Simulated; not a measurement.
# Sn2SeS: from a guess to a relaxed structure, part 2 of 4

Aim: relax a trial structure of Sn2SeS and see where it ends, then test the end with a random kick.

DFT PBE, scalar-relativistic, plane waves, PAW. The steps go on from the part before.

### Step 6. Kicked and relaxed without symmetry

Atoms are moved at random (σ = 0.1 Å a coordinate) and the cell is strained at random (σ = 1.5 % a component).

input.yaml

```yaml
crystal:
  lattice:
    - [0.0397439524, 4.2271500905, 0.0646351409]
    - [-2.0813964791, 0.0726262468, 5.914108511]
    - [8.7368895307, 0.082539089, -0.0118977328]
  atoms:
    - { symbol: Sn, position: [0.5443897765, -0.0112537758, 0.4718691633] }
    - { symbol: Sn, position: [0.4926197285, -0.0067302765, 0.9799198809] }
    - { symbol: Sn, position: [-0.0583350474, 0.4791400309, 0.3130032756] }
    - { symbol: Sn, position: [0.0056442381, 0.4652470646, 0.8111411918] }
    - { symbol: Se, position: [0.4800618484, 0.4607456661, 0.0303477888] }
    - { symbol: Se, position: [0.4879094928, 0.4921957389, 0.5140634071] }
    - { symbol: S, position: [0.0406132565, 0.0525428255, 0.1813435148] }
    - { symbol: S, position: [0.0070967067, 0.0681147262, 0.6983117776] }
basis:
  ecutwfc: 420
kpoints:
  mp_grid: { grid: [4, 2, 2] }
hamiltonian:
  xc: pbe
scf:
  occupations: { method: gaussian, width: 0.1 }
  lower_state_search: "off"
output:
  forces: true
  stress: true
  eigenvalues: true
relax:
  adjacent_minimum: "off"
  f_tol: 0.025
  max_steps: 60
  cell: { stress_tol: 0.25 }
```

Command:

```
dft run input.yaml --threads 1 --pin off --max-ram 3072MiB --backend cpu --events-out ev --progress --plain --runs-dir out
```

Standard output:

```text
Warning: RAYON_NUM_THREADS=1 ignored (pool sized by the plan → 1); use --threads N
Engine: dft, x86_64-unknown-linux-gnu
Pseudopotentials: kind: paw
Pseudopotential: Sn, paw, valence charge 14, recommended cutoff 420 eV (normal), Sn.paw
Pseudopotential: Se, paw, valence charge 16, recommended cutoff 420 eV (normal), Se.paw
Pseudopotential: S, paw, valence charge 6, recommended cutoff 420 eV (normal), S.paw
Functional definition: PBE
  parameter kappa = 0.804
  parameter beta = 0.06672455060314922
  exchange = pbe_x(kappa = kappa, mu = beta*pi^2/3)
  correlation = pbe_c(beta = beta)
Crystal: 8 atoms, lattice volume = 218.244 Å³
Basis set: ecut = 420 eV, 4253 PW (Γ), exchange–correlation on 60×90×120 points (8 copies of the dense FFT grid, shifted against one another)
Bands: 60, of which v1, the nominal top of the filled ones, is band 50 counted from 1 (49 counted from 0)
Symmetry: 1 space group operations
Space group: P1 (ITA 1), of the structure as read, at distance tolerance 6.0e-5 Å
k-points: 12 of 16 (time reversal used)
Non-local potential: Sn, projectors of the file, l = 0: 2, l = 1: 2, l = 2: 2, l = 3: 2
Non-local potential: Se, projectors of the file, l = 0: 2, l = 1: 2, l = 2: 3, l = 3: 1
Non-local potential: S, projectors of the file, l = 0: 2, l = 1: 2, l = 2: 2
PAW form: soft (Blöchl's): semilocal exchange-correlation on the pseudo side does not see the compensation charge
PAW one-centre angular grid: Sn, 590 points (default); XC on 64 Gauss nodes
PAW one-centre angular grid: Se, 590 points (default); XC on 64 Gauss nodes
PAW one-centre angular grid: S, 110 points (default); XC on 64 Gauss nodes
Initial density: superposition of atomic densities (neutral atoms: chi_scale 0, normalization atom), corrected by the library's trained network
Initial wavefunctions: pseudopotential atomic-orbital guess
Functional: x = pbe(κ = 0.804, μ = 0.2195149727645171), c = pbe(β = 0.06672455060314922)
SCF iter   1: F=—  HF=-36841.669058 eV  |F-HF|=—  |Δ(HF+E_count)|=         —  Δρ=2.86e-3  dr2=3.87e-2  ethr=1.77e-3  ⟨swp⟩=7.8  Hψ=2879  notcnv=0
preconditioner: auto → Resta (q_TF=auto, 2.396 Å⁻¹)  ε∞=2.9  [insulator: Δε(μ)=0.334 eV  Ē_g=16.354 eV  σ=0.100 eV  W_gap=0.98  n_scr=50 (ndim 8)  ℏωp=22.5 eV  f_vac=0.002  D(μ)=0.09/eV (n_scr^D=0)  ε∞_Penn≈2.9]
SCF iter   2: F=—  HF=-36841.660278 eV  |F-HF|=—  |Δ(HF+E_count)|=   8.78e-3  Δρ=1.49e-3  dr2=8.66e-3  ethr=3.87e-5  ⟨swp⟩=2.9  Hψ=1401  notcnv=0
SCF iter   3: F=—  HF=-36841.659186 eV  |F-HF|=—  |Δ(HF+E_count)|=   1.09e-3  Δρ=4.65e-4  dr2=6.59e-4  ethr=8.66e-6  ⟨swp⟩=2.9  Hψ=1288  notcnv=0
SCF iter   4: F=—  HF=-36841.659059 eV  |F-HF|=—  |Δ(HF+E_count)|=   1.27e-4  Δρ=1.52e-4  dr2=5.27e-5  ethr=6.59e-7  ⟨swp⟩=2.0  Hψ=1289  notcnv=0
SCF iter   5: F=—  HF=-36841.659131 eV  |F-HF|=—  |Δ(HF+E_count)|=   7.19e-5  Δρ=3.62e-5  dr2=3.20e-6  ethr=5.27e-8  ⟨swp⟩=2.0  Hψ=1170  notcnv=0
SCF iter   6: F=—  HF=-36841.659132 eV  |F-HF|=—  |Δ(HF+E_count)|=   1.23e-6  Δρ=1.34e-5  dr2=5.24e-7  ethr=3.20e-9  ⟨swp⟩=2.0  Hψ=1289  notcnv=0
SCF iter   7: F=-36841.659132 eV  HF=-36841.659132 eV  |F-HF|=2.60e-8  |Δ(HF+E_count)|=   1.56e-7  Δρ=4.14e-6  dr2=4.18e-8  ethr=1.00e-10  ⟨swp⟩=10.6  Hψ=3447  notcnv=0
SCF 1 converged in 7 iterations: F = -36841.659132 eV  dr2 = 4.18e-8
relax step   1: F+E_penalty+E_count = -36841.65913205 eV  Δ(F+E_penalty+E_count) = +0.000e0 eV  max|allowed force component| = 2.101e0 eV/Å  Δτ_max = 0.0000 Å  P = +2.269 GPa  Ω = 218.244 Å³  (7 SCF iters, dr2 threshold 1.00e-7 eV, accepted)
Crystal: 8 atoms, lattice volume = 219.400 Å³
Basis set: ecut = 420 eV, 4275 PW (Γ), exchange–correlation on 60×90×120 points (8 copies of the dense FFT grid, shifted against one another)
Initial density: handed on by an earlier stage of this run
Initial wavefunctions: those handed on with the density
iter 1 solved again at ethr=1.47e-4 eV; its pass at ethr=3.10e-3 eV (dr2=1.47e-1 eV) is discarded
SCF iter   1: F=—  HF=-36842.365070 eV  |F-HF|=—  |Δ(HF+E_count)|=         —  Δρ=7.52e-3  dr2=1.49e-1  ethr=1.47e-4  ⟨swp⟩=1.4  Hψ=3787  notcnv=0
preconditioner: auto → Resta (q_TF=auto, 2.393 Å⁻¹)  ε∞=2.9  [insulator: Δε(μ)=0.254 eV  Ē_g=16.286 eV  σ=0.100 eV  W_gap=0.93  n_scr=50 (ndim 8)  ℏωp=22.4 eV  f_vac=0.001  D(μ)=0.28/eV (n_scr^D=0)  ε∞_Penn≈2.9]
SCF iter   2: F=—  HF=-36842.330876 eV  |F-HF|=—  |Δ(HF+E_count)|=   3.42e-2  Δρ=3.52e-3  dr2=2.92e-2  ethr=1.47e-4  ⟨swp⟩=2.3  Hψ=929  notcnv=0
SCF iter   3: F=—  HF=-36842.325015 eV  |F-HF|=—  |Δ(HF+E_count)|=   5.86e-3  Δρ=6.96e-4  dr2=1.33e-3  ethr=2.92e-5  ⟨swp⟩=2.2  Hψ=1370  notcnv=0
SCF iter   4: F=—  HF=-36842.325131 eV  |F-HF|=—  |Δ(HF+E_count)|=   1.16e-4  Δρ=2.04e-4  dr2=8.45e-5  ethr=1.33e-6  ⟨swp⟩=2.0  Hψ=1329  notcnv=0
SCF iter   5: F=—  HF=-36842.325037 eV  |F-HF|=—  |Δ(HF+E_count)|=   9.41e-5  Δρ=6.80e-5  dr2=9.81e-6  ethr=8.45e-8  ⟨swp⟩=2.0  Hψ=1317  notcnv=0
SCF iter   6: F=—  HF=-36842.325042 eV  |F-HF|=—  |Δ(HF+E_count)|=   4.62e-6  Δρ=1.99e-5  dr2=1.01e-6  ethr=9.81e-9  ⟨swp⟩=2.0  Hψ=1317  notcnv=0
SCF iter   7: F=-36842.325043 eV  HF=-36842.325043 eV  |F-HF|=1.18e-8  |Δ(HF+E_count)|=   1.08e-6  Δρ=5.13e-6  dr2=6.97e-8  ethr=8.00e-10  ⟨swp⟩=7.5  Hψ=3225  notcnv=0
SCF 2 converged in 7 iterations: F = -36842.325043 eV  dr2 = 6.97e-8
relax step   2: F+E_penalty+E_count = -36842.32504277 eV  Δ(F+E_penalty+E_count) = -6.659e-1 eV  max|allowed force component| = 5.275e-1 eV/Å  Δτ_max = 0.1946 Å  P = -0.006 GPa  Ω = 219.400 Å³  energy of the carried Pulay correction = -2.027e-4 eV  (7 SCF iters, dr2 threshold 8.00e-7 eV, accepted)
Crystal: 8 atoms, lattice volume = 220.708 Å³
Basis set: ecut = 420 eV, 4287 PW (Γ), exchange–correlation on 60×90×120 points (8 copies of the dense FFT grid, shifted against one another)
iter 1 solved again at ethr=1.23e-4 eV; its pass at ethr=3.10e-3 eV (dr2=1.23e-1 eV) is discarded
SCF iter   1: F=—  HF=-36842.538205 eV  |F-HF|=—  |Δ(HF+E_count)|=         —  Δρ=7.88e-3  dr2=1.23e-1  ethr=1.23e-4  ⟨swp⟩=1.1  Hψ=3978  notcnv=0
preconditioner: auto → Resta (q_TF=auto, 2.391 Å⁻¹)  ε∞=2.9  [insulator: Δε(μ)=0.402 eV  Ē_g=16.363 eV  σ=0.100 eV  W_gap=1.00  n_scr=50 (ndim 8)  ℏωp=22.4 eV  f_vac=0.009  D(μ)=0.03/eV (n_scr^D=0)  ε∞_Penn≈2.9]
SCF iter   2: F=—  HF=-36842.508410 eV  |F-HF|=—  |Δ(HF+E_count)|=   2.98e-2  Δρ=3.64e-3  dr2=2.72e-2  ethr=1.23e-4  ⟨swp⟩=2.9  Hψ=1269  notcnv=0
SCF iter   3: F=—  HF=-36842.503668 eV  |F-HF|=—  |Δ(HF+E_count)|=   4.74e-3  Δρ=6.25e-4  dr2=1.03e-3  ethr=2.72e-5  ⟨swp⟩=2.2  Hψ=1438  notcnv=0
SCF iter   4: F=—  HF=-36842.503935 eV  |F-HF|=—  |Δ(HF+E_count)|=   2.66e-4  Δρ=1.82e-4  dr2=8.84e-5  ethr=1.03e-6  ⟨swp⟩=2.0  Hψ=1318  notcnv=0
SCF iter   5: F=—  HF=-36842.503895 eV  |F-HF|=—  |Δ(HF+E_count)|=   3.97e-5  Δρ=4.96e-5  dr2=6.53e-6  ethr=8.84e-8  ⟨swp⟩=2.0  Hψ=1320  notcnv=0
SCF iter   6: F=-36842.503900 eV  HF=-36842.503900 eV  |F-HF|=1.03e-7  |Δ(HF+E_count)|=   4.70e-6  Δρ=1.62e-5  dr2=7.97e-7  ethr=8.00e-10  ⟨swp⟩=8.6  Hψ=3860  notcnv=0
SCF 3 converged in 6 iterations: F = -36842.503900 eV  dr2 = 7.97e-7
relax step   3: F+E_penalty+E_count = -36842.50389977 eV  Δ(F+E_penalty+E_count) = -1.789e-1 eV  max|allowed force component| = 2.971e-1 eV/Å  Δτ_max = 0.1939 Å  P = +0.474 GPa  Ω = 220.708 Å³  energy of the carried Pulay correction = -4.309e-4 eV  (6 SCF iters, dr2 threshold 8.00e-7 eV, accepted)
[... 13 lines left out ...]
relax step   4: F+E_penalty+E_count = -36842.54115882 eV  Δ(F+E_penalty+E_count) = -3.726e-2 eV  max|allowed force component| = 7.729e-2 eV/Å  Δτ_max = 0.1499 Å  P = +0.025 GPa  Ω = 224.917 Å³  energy of the carried Pulay correction = -1.156e-3 eV  (8 SCF iters, dr2 threshold 8.00e-7 eV, accepted)
[... 11 lines left out ...]
relax step   5: F+E_penalty+E_count = -36842.54452562 eV  Δ(F+E_penalty+E_count) = -3.367e-3 eV  max|allowed force component| = 3.838e-2 eV/Å  Δτ_max = 0.0341 Å  P = +0.027 GPa  Ω = 223.939 Å³  energy of the carried Pulay correction = -9.886e-4 eV  (6 SCF iters, dr2 threshold 3.73e-7 eV, accepted)
[... 11 lines left out ...]
relax step   6: F+E_penalty+E_count = -36842.54769520 eV  Δ(F+E_penalty+E_count) = -3.170e-3 eV  max|allowed force component| = 7.407e-3 eV/Å  Δτ_max = 0.0290 Å  P = -0.025 GPa  Ω = 223.054 Å³  energy of the carried Pulay correction = -8.367e-4 eV  (6 SCF iters, dr2 threshold 9.21e-8 eV, accepted)
Initial wavefunctions: pseudopotential atomic-orbital guess (no wavefunctions were taken with the density)
iter 1 solved again at ethr=4.50e-7 eV; its pass at ethr=3.10e-3 eV (dr2=4.50e-4 eV) is discarded
SCF iter   1: F=—  HF=-36842.543074 eV  |F-HF|=—  |Δ(HF+E_count)|=         —  Δρ=4.24e-4  dr2=1.04e-5  ethr=4.50e-7  ⟨swp⟩=3.0  Hψ=4420  notcnv=0
preconditioner: auto → Resta (q_TF=auto, 2.387 Å⁻¹)  ε∞=2.9  [insulator: Δε(μ)=0.444 eV  Ē_g=16.307 eV  σ=0.100 eV  W_gap=1.00  n_scr=50 (ndim 8)  ℏωp=22.2 eV  f_vac=0.014  D(μ)=0.01/eV (n_scr^D=0)  ε∞_Penn≈2.9]
SCF iter   2: F=—  HF=-36842.547531 eV  |F-HF|=—  |Δ(HF+E_count)|=   4.46e-3  Δρ=2.14e-4  dr2=2.57e-6  ethr=1.04e-8  ⟨swp⟩=2.0  Hψ=959  notcnv=0
SCF iter   3: F=—  HF=-36842.549053 eV  |F-HF|=—  |Δ(HF+E_count)|=   1.52e-3  Δρ=1.98e-5  dr2=2.53e-7  ethr=2.57e-9  ⟨swp⟩=2.0  Hψ=961  notcnv=0
SCF iter   4: F=—  HF=-36842.549064 eV  |F-HF|=—  |Δ(HF+E_count)|=   1.12e-5  Δρ=1.95e-6  dr2=5.81e-9  ethr=2.53e-10  ⟨swp⟩=2.8  Hψ=1335  notcnv=0
SCF iter   5: F=—  HF=-36842.549064 eV  |F-HF|=—  |Δ(HF+E_count)|=   4.67e-8  Δρ=6.68e-7  dr2=2.10e-9  ethr=2.00e-12  ⟨swp⟩=6.9  Hψ=3051  notcnv=0
SCF iter   6: F=-36842.549064 eV  HF=-36842.549064 eV  |F-HF|=2.55e-10  |Δ(HF+E_count)|=   1.19e-9  Δρ=3.12e-7  dr2=4.24e-10  ethr=2.00e-12  ⟨swp⟩=4.5  Hψ=2369  notcnv=0
SCF 7 converged in 6 iterations: F = -36842.549064 eV  dr2 = 4.24e-10
relax step   7: F+E_penalty+E_count = -36842.54906440 eV  Δ(F+E_penalty+E_count) = -1.369e-3 eV  max|allowed force component| = 7.891e-3 eV/Å  Δτ_max = 0.0000 Å  P = -0.028 GPa  Ω = 223.054 Å³  stress off target by 6.71e-2 GPa  SCF on the basis re-selected at this cell (its energy is not comparable with the rows above)  (6 SCF iters)
basis re-selected at this cell: Δ(F+E_penalty+E_count) = -1.369e-3 eV, ΔP = -0.004 GPa vs the last step (what re-selecting the basis moved, of the pressure what is left beyond the Pulay correction that the steps carried, after the strain that the cell walked since its last selection, with what the two solves' SCF thresholds leave and, on support functions, any second-order correction that the steps lacked; it is no measure of the basis error at this ecutwfc). This SCF's stress stands 6.71e-2 GPa from its target on what of the cell is left free (relax.cell.stress_tol is 2.50e-1 GPa) and its largest allowed force component is 7.89e-3 eV/Å (relax.f_tol is 2.50e-2 eV/Å): within both
SCF converged after 6 iterations
Free energy (F): -36842.549064 eV
Harris-Foulkes:  -36842.549064 eV  (|F-HF|=2.55e-10)
Internal energy: -36842.549013 eV  (E = F + TS)
E sigma→0 (E₀):  -36842.549039 eV
Entropy (-TS):   -0.000051 eV (-0.006 meV/atom)
Fermi energy:    7.744604 eV
--- Per-component energies (eV) ---
  E_band       = -1258.026523
  E_kinetic    = 1187.824359
  E_local      = -9898.218672  (includes V_loc(G=0)·N_el)
  E_nonlocal   = -1265.549105
  E_hartree    = 5223.269081
  E_xc         = -1933.733954
  E_vxc        = -754.832914  (∫ρ·V_xc dr)
  E_paw        = -21556.593407  (= ΣΔE_a)
  E_vpaw       = -973.787919  (= ΣTr[D̂ρ^β])
  E_aug_tail   = -0.001154  (compensation charges beyond the density's cutoff)
  E_ewald      = -8599.546160
  E_smearing   = -0.000051  (= −TS)
  E_closure    = 0.000000  (closes the sum)
  Σ components = -36842.549064   (vs F -36842.549064, Δ=0.00e0)
--- Forces (eV/Å), atoms counted from 1 ---
  atom   1  Sn    -0.00253191     0.00380518     0.00716382
  atom   2  Sn    -0.00466743     0.00644328     0.00706676
  atom   3  Sn     0.00110367    -0.00397959     0.00148572
  atom   4  Sn     0.00260714    -0.00220777     0.00601166
  atom   5  Se     0.00637365     0.00421377    -0.00789122
  atom   6  Se     0.00094837     0.00047899    -0.00317053
  atom   7  S     -0.00158450    -0.00398079    -0.00472313
  atom   8  S     -0.00224836    -0.00477332    -0.00594334
  max |Σ_I F_I| component: 6.33e-7 eV/Å
--- Stress (GPa, compression-positive) ---
       -0.015087      -0.014422      -0.000051
       -0.014422      -0.005112       0.011594
       -0.000051       0.011594      -0.064789
  P = ⅓ Tr σ = -0.0283 GPa (-0.283 kbar)
--- Band table (eV; the first three rows and the last of 12) ---
  k-point 0: bands = ["-39.8077", "-39.8068", "-39.8062", "-39.8053", "-39.7898", "-39.7884", "-39.7798", "-39.7784", "-39.7761", "-39.7747", "-13.8586", "-13.8541", "-13.8522", "-13.8473", "-13.8301", "-13.8222", "-13.8043", "-13.8034", "-13.7995", "-13.7977", "-13.7878", "-13.7857", "-13.7838", "-13.7810", "-13.7596", "-13.7502", "-13.7324", "-13.7298", "-13.7293", "-13.7265", "-6.0325", "-5.2418", "-4.9827", "-4.6294", "-0.1432", "0.6012", "1.3397", "2.4177", "2.8339", "4.1714", "4.3959", "4.9313", "5.2125", "5.2381", "5.3876", "5.6654", "5.7973", "6.5417", "6.9166", "7.5228", "8.7972", "9.0038", "9.3871", "10.1520", "10.2561", "10.4026", "11.1037", "11.6341", "11.9408", "12.0423"]
  k-point 1: bands = ["-39.8077", "-39.8068", "-39.8062", "-39.8053", "-39.7898", "-39.7884", "-39.7798", "-39.7784", "-39.7761", "-39.7747", "-13.8565", "-13.8558", "-13.8501", "-13.8494", "-13.8265", "-13.8258", "-13.8039", "-13.8033", "-13.7990", "-13.7983", "-13.7863", "-13.7846", "-13.7844", "-13.7828", "-13.7560", "-13.7544", "-13.7320", "-13.7303", "-13.7288", "-13.7272", "-5.7475", "-5.7457", "-4.7087", "-4.7086", "0.5324", "0.5344", "1.3108", "1.3116", "3.5051", "3.5077", "4.5814", "4.5829", "5.1540", "5.1550", "5.7924", "5.7933", "6.5797", "6.5799", "6.8912", "6.8933", "9.0781", "9.0789", "10.5357", "10.5394", "10.6390", "10.6413", "11.0480", "11.0492", "11.2509", "11.2518"]
  k-point 2: bands = ["-39.8077", "-39.8068", "-39.8062", "-39.8053", "-39.7898", "-39.7884", "-39.7798", "-39.7784", "-39.7761", "-39.7747", "-13.8580", "-13.8542", "-13.8516", "-13.8474", "-13.8314", "-13.8211", "-13.8050", "-13.8009", "-13.7994", "-13.7979", "-13.7887", "-13.7853", "-13.7841", "-13.7810", "-13.7571", "-13.7513", "-13.7336", "-13.7313", "-13.7295", "-13.7257", "-5.8958", "-5.2158", "-5.0344", "-4.8367", "0.1371", "0.5743", "0.6167", "2.5838", "4.1280", "4.3741", "4.4064", "4.7949", "4.9402", "5.2111", "5.3792", "5.7829", "5.8199", "6.8803", "6.9986", "7.1514", "7.9664", "8.9046", "8.9659", "9.6000", "10.2275", "10.6021", "10.6726", "11.2431", "11.3581", "12.2893"]
  k-point 11: bands = ["-39.8078", "-39.8068", "-39.8063", "-39.8053", "-39.7898", "-39.7884", "-39.7798", "-39.7784", "-39.7760", "-39.7747", "-13.8628", "-13.8621", "-13.8420", "-13.8413", "-13.8262", "-13.8255", "-13.8096", "-13.8089", "-13.8019", "-13.8010", "-13.7889", "-13.7884", "-13.7721", "-13.7703", "-13.7510", "-13.7494", "-13.7373", "-13.7356", "-13.7253", "-13.7236", "-5.0005", "-4.9986", "-4.7898", "-4.7893", "0.4569", "0.4577", "0.5307", "0.5335", "3.6197", "3.6218", "3.7178", "3.7198", "4.9380", "4.9398", "5.2710", "5.2725", "6.0683", "6.0722", "6.1132", "6.1156", "9.2189", "9.2213", "9.5342", "9.5355", "11.0593", "11.0614", "11.4631", "11.4655", "12.1013", "12.1065"]
--- Relaxed structure (6 steps of the walk, 6 accepted, 1 SCFs on fresh bases) ---
  F+E_penalty+E_count = -36842.54906440 eV   max|allowed force component| = 7.891e-3 eV/Å   (the final SCF, on the basis selected at the relaxed cell)
  cell:  # Å, volume = 223.0537 Å³
    - [-0.002440840770868352, 4.183976537054673, -0.01038581640106663]
    - [-2.340936383053743, -0.015215021079294885, 6.264057926926502]
    - [8.66789260590413, 0.0016145095954669384, -0.42053381309709736]
  atoms:
    - { symbol: Sn, position: [0.4975895159371201, 0.009973505198959651, 0.4522553143112795] }
    - { symbol: Sn, position: [0.4967102214275455, 0.010296294540935821, 0.9524488048735084] }
    - { symbol: Sn, position: [0.0019691622182926617, 0.48039009927334503, 0.329518103095978] }
    - { symbol: Sn, position: [0.0015993400343795804, 0.4800523210404337, 0.8292750662375539] }
    - { symbol: Se, position: [0.5016079907860477, 0.452103387445566, 0.045002939766333266] }
    - { symbol: Se, position: [0.5020059649227658, 0.4517668862827399, 0.5450356652675103] }
    - { symbol: S, position: [-0.0009595802945111807, 0.05785832568912714, 0.17329137962499355] }
    - { symbol: S, position: [-0.0005226149316403783, 0.057561180428893036, 0.6731727267228436] }
```

It took 42 s on 1 thread of Intel Xeon 6975P-C (Granite Rapids), shared host; peak memory 0.54 GiB.

Relaxation path:

| step | E - E(step 1) (eV/cell) | largest force component (eV/Å) | pressure (GPa) | volume (Å³) |
| --- | --- | --- | --- | --- |
| 1 | 0.0000 | 2.1008 | 2.27 | 218.24 |
| 2 | -0.6659 | 0.5275 | -0.01 | 219.40 |
| 3 | -0.8448 | 0.2971 | 0.47 | 220.71 |
| 4 | -0.8820 | 0.0773 | 0.03 | 224.92 |
| 5 | -0.8854 | 0.0384 | 0.03 | 223.94 |
| 6 | -0.8886 | 0.0074 | -0.02 | 223.05 |
| 7 | -0.8899 | 0.0079 | -0.03 | 223.05 |

Step 1 is the start. Step 7 repeats the geometry before it on a plane-wave basis chosen anew for that cell, so its energy need not be comparable with the rows above.

|  | before | after | change |
| --- | --- | --- | --- |
| a (Å) | 4.228 | 4.184 | -1.0 % |
| b (Å) | 6.270 | 6.687 | +6.7 % |
| c (Å) | 8.737 | 8.678 | -0.7 % |
| α (°) | 109.46 | 113.27 | +3.5 % |
| β (°) | 88.92 | 90.02 | +1.2 % |
| γ (°) | 88.69 | 90.25 | +1.8 % |
| volume (Å³/atom) | 27.28 | 27.88 | +2.2 % |
| shortest distance (Å) | 2.353 | 2.606 | +10.8 % |
| space group (0.01 Å) | P1 | P1 | same |

Against the unmoved cell on the same mesh the energy changed by -9.5 meV/atom and the volume by +3.0 %. At a tolerance of 0.1 Å, which suits this loose relaxation, its space group is Pm. The end is relaxed again on a finer mesh, to see whether the gain is real.

### Step 7. The kicked end on a coarse mesh

The end of the kicked run is made exact in the group found at a tolerance of 0.05 Å and reduced to its primitive cell.

input.yaml

```yaml
crystal:
  lattice:
    - [4.339044063, 0.0, 0.0]
    - [0.0, 4.1839901393, 0.0]
    - [-1.6973034442, 0.0, 6.1432762319]
  atoms:
    - { symbol: Sn, position: [0.1054307807, 0.0, 0.0101348999] }
    - { symbol: Sn, position: [0.8214280408, 0.5, 0.4802212102] }
    - { symbol: Se, position: [0.3618965318, 0.0, 0.4519351369] }
    - { symbol: S, position: [0.7112456467, 0.5, 0.0577097531] }
basis:
  ecutwfc: 420
kpoints:
  mp_grid: { grid: [4, 4, 4] }
hamiltonian:
  xc: pbe
scf:
  occupations: { method: gaussian, width: 0.1 }
  lower_state_search: "off"
output:
  forces: true
  stress: true
  eigenvalues: true
```

Command:

```
dft run input.yaml --threads 1 --pin off --max-ram 3072MiB --backend cpu --events-out ev --progress --plain --runs-dir out
```

Standard output, cut to the lines that bear on the results:

```text
Warning: RAYON_NUM_THREADS=1 ignored (pool sized by the plan → 1); use --threads N
[...]
[... 5 set-up lines as earlier in the session ...]
[...]
Crystal: 4 atoms, lattice volume = 111.528 Å³
[...]
--- Forces (eV/Å), atoms counted from 1 ---
  atom   1  Sn    -0.03169956     0.00000000    -0.02476183
  atom   2  Sn     0.00601812     0.00000000     0.00655180
  atom   3  Se     0.01136905     0.00000000     0.02048364
  atom   4  S      0.01436321     0.00000000    -0.00227058
[...]
--- Stress (GPa, compression-positive) ---
       -0.076112       0.000000      -0.229986
        0.000000      -0.052794       0.000000
       -0.229985       0.000000      -0.284116
  P = ⅓ Tr σ = -0.1377 GPa (-1.377 kbar)
--- Band table (eV; the first three rows and the last of 30) ---
[...]
```

Run time: 4 s. Hardware: 1 thread of Intel Xeon 6975P-C (Granite Rapids), shared host; peak memory 0.43 GiB.

The probe gives pressure -0.1 GPa, largest force 0.04 eV/Å, gap on this mesh 0.45 eV. The coarse relaxation is skipped.

(Part 2 of 4 ends here.)
